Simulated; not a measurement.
# MoH: the cost of one run

Computed with an electronic-structure code (DFT PBE, scalar-relativistic, plane waves, PAW, unless a step's input says otherwise).

## 1. The system as given

It takes space group P4/mmm (No. 123, tetragonal). The conventional cell has a = 2.697 Å, b = 2.697 Å, c = 3.653 Å, α = 90.00°, β = 90.00°, γ = 90.00°. H (site symmetry 4/mmm) is surrounded by 8 Mo at 2.64 Å and 4 H at 2.70 Å. Mo (site symmetry 4/mmm) has 8 H at 2.64 Å and 4 Mo at 2.70 Å in its first shell of neighbours.

As a file:

```xyz
2
Lattice="2.6968 0.0000 0.0000 0.0000 2.6968 0.0000 0.0000 0.0000 3.6530" Properties=species:S:1:pos:R:3 pbc="T T T"
H     1.3484    1.3484    1.8265
Mo    0.0000    0.0000    0.0000
```

The cell is invented: species swapped into a database cell of NbIr (P4/mmm, No. 123), with H on the Nb sites and Mo on the Ir sites. Its size is a rough estimate.

## 2. The guess as it stands, on a coarse mesh

Contents of input.yaml:

```yaml
crystal:
  lattice:
    - [2.69676127, 0.0, 0.0]
    - [0.0, 2.69676127, 0.0]
    - [0.0, 0.0, 3.65295648]
  atoms:
    - { symbol: H, position: [0.5, 0.5, 0.5] }
    - { symbol: Mo, position: [0.0, 0.0, 0.0] }
basis:
  ecutwfc: 420
kpoints:
  mp_grid: { grid: [6, 6, 6] }
hamiltonian:
  xc: pbe
scf:
  occupations: { method: gaussian, width: 0.1 }
  lower_state_search: "off"
output:
  forces: true
  stress: true
  eigenvalues: true
```

On the command line:

```bash
> dft run input.yaml --threads 1 --pin off --max-ram 2560MiB --backend cpu --events-out ev --progress --plain --runs-dir out
```

What time and memory should one allow on 1 thread of Intel Xeon at 2.50GHz (Skylake/Cascade Lake), shared host?

About 2.3 s, with a peak of 0.29 GiB.
